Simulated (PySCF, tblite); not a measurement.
# C₆H₁₈BP: geometry, infrared bands and NMR shifts

What infrared bands and NMR shifts should C₆H₁₈BP (`[BH3-][P@H+](C)C(C)(C)CC`) show?

The runs use tblite 0.8.0 and PySCF 2.14.0, with density-fitted response routines of our own; the level of theory stands in each step. All values are computed, except where a source is named. Atoms count from 0, in the outputs and in this text.

**1. The starting structure**

26 atoms, charge 0, multiplicity 1; geometry from: force field or distance geometry start.

Bonds of the start (Å): B0–P1 1.89, P1–C2 1.83, P1–C3 1.85, C3–C4 1.54, C3–C5 1.53, C3–C6 1.56, C6–C7 1.54, B0–H8 1.19, B0–H9 1.19, B0–H10 1.19, P1–H11 1.40, C2–H12 1.10, C2–H13 1.10, C2–H14 1.12, C4–H15 1.11, C4–H16 1.11, C4–H17 1.12, C5–H18 1.10, C5–H19 1.12, C5–H20 1.12, C6–H21 1.11, C6–H22 1.12, C7–H23 1.11, C7–H24 1.11, C7–H25 1.11.

**2. Geometry optimisation with GFN2-xTB**

Job settings and geometry (Å):

```
{"job": {"kind": "relax", "xc": "GFN2-xTB", "basis": "xTB"}, "charge": 0, "multiplicity": 1}
B     -2.294900     1.333700     0.252300
P     -1.424200    -0.210200    -0.402700
C     -1.926200    -1.639200     0.618800
C      0.412000    -0.018600    -0.448300
C      1.012000    -1.319600    -1.021300
C      0.747000     1.158900    -1.367500
C      0.930600     0.226600     1.002300
C      2.452900     0.409000     1.135400
H     -3.476200     1.171200     0.184700
H     -2.003700     2.277800    -0.403000
H     -2.005000     1.525800     1.387300
H     -1.876600    -0.440900    -1.705300
H     -1.478400    -2.562200     0.232500
H     -1.623200    -1.483200     1.666900
H     -3.042600    -1.726300     0.572900
H      0.874000    -2.169700    -0.318700
H      2.100300    -1.199100    -1.224700
H      0.522900    -1.576400    -1.994200
H      0.247400     1.047000    -2.342700
H      1.848900     1.221900    -1.551000
H      0.421800     2.126200    -0.908400
H      0.445900     1.136500     1.423000
H      0.643400    -0.620000     1.670000
H      2.980900    -0.510100     0.792600
H      2.794800     1.291100     0.558900
H      2.695400     0.572700     2.203600
```

Launch:

```bash
$ OMP_NUM_THREADS=1 python probes_run.py task.json out
```

The driver reads the jobs from task.json and runs them one after another.

**Question.** This job is followed by: GFN2-xTB harmonic vibrations, gas phase; GIAO PBE0/pcSseg-1 NMR shielding, non-relativistic, gas phase. What will the session give for the following? strongest single infrared mode (GFN2-xTB); zero-point energy (GFN2-xTB); 13C shifts against TMS (PBE0/pcSseg-1); 1H shifts against TMS (PBE0/pcSseg-1, means over atoms taken as alike); 11B shifts against BF3·OEt2 (PBE0/pcSseg-1); 31P shifts against H3PO4 (PBE0/pcSseg-1).

**Answer**, as computed:

| quantity | value |
| --- | --- |
| strongest single infrared mode (GFN2-xTB) | 2246 cm⁻¹, 288 km/mol |
| zero-point energy (GFN2-xTB) | 140.9 kcal/mol |
| 13C shifts against TMS (PBE0/pcSseg-1) | 34.3, 30.2, 27.0, 24.8, 8.6, 5.6 ppm |
| 1H shifts against TMS (PBE0/pcSseg-1, means over atoms taken as alike) | 4.17, 1.85, 1.24, 1.21, 1.21, 1.13, 0.99, 0.65 ppm |
| 11B shifts against BF3·OEt2 (PBE0/pcSseg-1) | -52.7 ppm |
| 31P shifts against H3PO4 (PBE0/pcSseg-1) | 5.1 ppm |

**Reading.** The optimisation took 63 steps and gained 0.448 eV; among the close pairs (by a distance rule), C2–H14 changed most, from 1.121 to 1.090 Å. No mode is imaginary among the 72: a minimum at this level. The strongest single mode, at 2246 cm⁻¹, moves mainly H11. GFN2-xTB is a fitted tight-binding method: band positions and strengths are rough. Its intensities can rank the bands wrongly. At PBE0/pcSseg-1: The widest tensor belongs to P1: span 167 ppm, with a paramagnetic part of -657 ppm.

Wall-clock times with 26 atoms in the input: PBE0/pcSseg-1 NMR shielding in PySCF, 41 s, on one thread of Arm Neoverse V2. The hosts were shared with other jobs.
